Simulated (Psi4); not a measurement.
**B3LYP/6-31G(d) (Cartesian functions) run of SiCl3F (trichlorofluorosilane)**

Aim: the vertical singlet–triplet gap of SiCl3F (trichlorofluorosilane) at B3LYP/6-31G* (Cartesian functions), from 2 runs. 

Program for the calculation: Psi4 1.11.

## 1. The system as given

The species is SiCl3F (5 atoms), meant as a singlet with charge 0. As SMILES, `F[Si](Cl)(Cl)Cl`. Geometry: relaxed at PBE0-D4/def2-TZVP.

Bond lengths: F1–Si2 1.575 Å, Si2–Cl3 2.014 Å, Si2–Cl4 2.014 Å, Si2–Cl5 2.014 Å. Angles: F1–Si2–Cl3 108.4°, F1–Si2–Cl4 108.4°, F1–Si2–Cl5 108.4°, Cl3–Si2–Cl4 110.6°, Cl3–Si2–Cl5 110.6°, Cl4–Si2–Cl5 110.6°.

## 2. Energy and gradient at B3LYP/6-31G(d) (Cartesian functions)

cl3fsi.xyz

```xyz
5
Cl3FSi
F      0.865040    -0.916770     1.050170
Si     0.034630    -0.036690     0.042040
Cl    -1.606480     0.640470     0.993830
Cl    -0.482630    -1.187850    -1.527970
Cl     1.189430     1.500840    -0.558060
```

calc.py

```python
import psi4

psi4.set_memory('1600 MB')
psi4.set_num_threads(1)
psi4.set_output_file('run.log', False)

with open('cl3fsi.xyz') as f:
    atoms = ''.join(f.readlines()[2:])
molecule = psi4.geometry('0 1\n' + atoms + 'symmetry c1')

psi4.set_options({
    'basis': '6-31G*',
    'reference': 'rks',
    'puream': False,
    'e_convergence': 1e-09,
    'd_convergence': 1e-08,
    'scf_type': 'pk',
    'dft_radial_points': 99,
    'dft_spherical_points': 590,
})

E, wfn = psi4.gradient('b3lyp', return_wfn=True)
psi4.oeprop(wfn, 'MULLIKEN_CHARGES', 'DIPOLE', 'WIBERG_LOWDIN_INDICES')
print('gradient / Eh bohr^-1')
print(E.np.round(6))
print(f'energy = {wfn.energy():.10f} Eh')
```

Run with:

```sh
$ python calc.py
```

run.log, shortened:

```text
[...]
  Running in c1 symmetry.
[...]
  Nuclear repulsion =  451.587218960179257
[...]
  Multiplicity = 1
[...]
  Nalpha       = 37
  Nbeta        = 37
[...]
    Number of basis functions: 91
[...]
   @RKS iter   1: -1770.05713041698527    1.08319e-01   4.78887e-03 ADIIS/DIIS
[...]
   @RKS iter  10: -1770.13220146904177   -2.72848e-12   3.27533e-09 DIIS
[...]
    Orbital Energies [Eh]
    ---------------------
    Doubly Occupied:
       1A   -101.574249     2A   -101.574247     3A   -101.574246
       4A    -66.292037     5A    -24.739601     6A     -9.494361
       7A     -9.494351     8A     -9.494350     9A     -7.255895
      10A     -7.255894    11A     -7.255876    12A     -7.249214
      13A     -7.249206    14A     -7.249205    15A     -7.249143
      16A     -7.249136    17A     -7.249135    18A     -5.428819
      19A     -3.788363    20A     -3.788142    21A     -3.788142
      22A     -1.234435    23A     -0.895596    24A     -0.859035
      25A     -0.859033    26A     -0.585419    27A     -0.503544
      28A     -0.495550    29A     -0.495549    30A     -0.433420
      31A     -0.433419    32A     -0.387186    33A     -0.378930
      34A     -0.378929    35A     -0.354554    36A     -0.354552
[...]
  @RKS Final Energy: -1770.13220146904177
   => Energetics <=
    Nuclear Repulsion Energy =            451.5872189601792570
    One-Electron Energy =               -3346.2108409828570075
    Two-Electron Energy =                1218.1934847554266526
    DFT Exchange-Correlation Energy =     -93.7020642017906340
    Empirical Dispersion Energy =           0.0000000000000000
    VV10 Nonlocal Energy =                  0.0000000000000000
    Total Energy =                      -1770.1322014690417745
[...]
  -Total Gradient:
     Atom            X                  Y                   Z
    ------   -----------------  -----------------  -----------------
       1       -0.008252021821     0.008747062433    -0.010019792961
       2        0.002779674857    -0.002946455991     0.003370871222
       3        0.008936093006    -0.003687892330    -0.005179424762
       4        0.002817655463     0.006268984388     0.008558314065
       5       -0.006281519941    -0.008371499403     0.003268533766
[...]
 Multipole Moments:
 ------------------------------------------------------------------------------------
     Multipole            Electronic (a.u.)      Nuclear  (a.u.)        Total (a.u.)
 ------------------------------------------------------------------------------------
 L = 1.  Multiply by 2.5417464519 to convert [e a0] to [Debye]
 Dipole X            :          0.2720572           -0.3311685           -0.0591113
 Dipole Y            :         -0.2883005            0.3509818            0.0626813
 Dipole Z            :          0.3302614           -0.4020455           -0.0717842
 Magnitude           :                                                    0.1121430
[...]
  Mulliken Charges: (a.u.)
   Center  Symbol    Alpha    Beta     Spin     Total
       1     F     4.65040  4.65040  0.00000 -0.30080
       2    SI     6.61761  6.61761  0.00000  0.76478
       3    CL     8.57733  8.57733  0.00000 -0.15466
       4    CL     8.57733  8.57733  0.00000 -0.15466
       5    CL     8.57733  8.57733  0.00000 -0.15466
   Total alpha = 37.00000, Total beta = 37.00000, Total charge =  0.00000
  Wiberg Bond Indices using Orthogonal Lowdin Orbitals:
[...]
```

The script printed:

```text
gradient / Eh bohr^-1
[[-0.008252  0.008747 -0.01002 ]
 [ 0.00278  -0.002946  0.003371]
 [ 0.008936 -0.003688 -0.005179]
 [ 0.002818  0.006269  0.008558]
 [-0.006282 -0.008371  0.003269]]
energy = -1770.1322014690 Eh
```

It took 16 s on 1 thread of Intel Xeon 6975P-C (Granite Rapids), shared host; peak memory 0.89 GiB.

## 3. The triplet, same level

calc.dat

```
memory 1600 MB

molecule geom {
  0 3
  F      0.865040    -0.916770     1.050170
  Si     0.034630    -0.036690     0.042040
  Cl    -1.606480     0.640470     0.993830
  Cl    -0.482630    -1.187850    -1.527970
  Cl     1.189430     1.500840    -0.558060
  symmetry c1
}

set basis 6-31G*
set reference uks
set puream false
set e_convergence 1e-09
set d_convergence 1e-08
set scf_type pk
set dft_radial_points 99
set dft_spherical_points 590
set maxiter 100

e, wfn = gradient('b3lyp', return_wfn=True)
oeprop(wfn, 'WIBERG_LOWDIN_INDICES', 'LOWDIN_CHARGES', 'MULLIKEN_CHARGES')
print_variables()
```

Run with:

```sh
$ psi4 -n 1 calc.dat calc.out
```

calc.out, shortened:

```text
[...]
  Running in c1 symmetry.
[...]
  Nuclear repulsion =  451.587218960179257
[...]
  Multiplicity = 3
[...]
  Nalpha       = 38
  Nbeta        = 36
[...]
    Number of basis functions: 91
[...]
   @UKS iter   1: -1769.78003262642801    3.85417e-01   4.93688e-03 ADIIS/DIIS
[...]
   @UKS iter  14: -1769.86255561654843   -7.95808e-12   4.51823e-09 DIIS
[...]
   @S^2 Observed:                2.004404930E+00
[...]
  @UKS Final Energy: -1769.86255561654843
   => Energetics <=
    Nuclear Repulsion Energy =            451.5872189601792570
    One-Electron Energy =               -3346.5288768366917793
    Two-Electron Energy =                1218.7961370742380041
    DFT Exchange-Correlation Energy =     -93.7170348142737879
    Empirical Dispersion Energy =           0.0000000000000000
    VV10 Nonlocal Energy =                  0.0000000000000000
    Total Energy =                      -1769.8625556165484340
[...]
 Multipole Moments:
 ------------------------------------------------------------------------------------
     Multipole            Electronic (a.u.)      Nuclear  (a.u.)        Total (a.u.)
 ------------------------------------------------------------------------------------
 L = 1.  Multiply by 2.5417464519 to convert [e a0] to [Debye]
 Dipole X            :          0.2458815           -0.3311685           -0.0852871
 Dipole Y            :         -0.2606472            0.3509818            0.0903346
 Dipole Z            :          0.2985481           -0.4020455           -0.1034974
 Magnitude           :                                                    0.1616971
[...]
  -Total Gradient:
     Atom            X                  Y                   Z
    ------   -----------------  -----------------  -----------------
       1       -0.020502206375     0.021732135958    -0.024891422635
       2       -0.012233246073     0.012959836515    -0.014849001733
       3        0.077231319816    -0.027934942264    -0.055675623389
       4        0.020186317057     0.064860339265     0.072321462887
       5       -0.064682235967    -0.071608502688     0.023092925545
[...]
```

It took 24 s on 1 thread of Intel Xeon 6975P-C (Granite Rapids), shared host; peak memory 0.89 GiB.

## 4. Outcome

At B3LYP/6-31G* (Cartesian functions):

| quantity | value |
| --- | --- |
| singlet: total energy | -1770.13220 Eh |
| singlet: dipole moment | 0.29 D |
| singlet: HOMO energy | -9.35 eV |
| singlet: LUMO energy | -0.61 eV |
| singlet: HOMO–LUMO gap | 8.74 eV |
| singlet: largest force on an atom | 0.805 eV/Å |
| triplet: total energy | -1769.86256 Eh |
| triplet: dipole moment | 0.41 D |
| triplet: HOMO energy (highest over α and β) | -2.06 eV |
| triplet: ⟨S²⟩ | 2.004 |
| triplet: largest force on an atom | 5.102 eV/Å |
| vertical energy of the triplet above the singlet | 7.337 eV |

**Reading.** At this shape the triplet lies 7.34 eV (708 kJ/mol) above the singlet. The largest force (singlet) is 0.80 eV/Å: the shape isn't a stationary point for this species at this level. Mulliken charges (singlet) run from -0.30 on F1 to +0.76 on Si2.
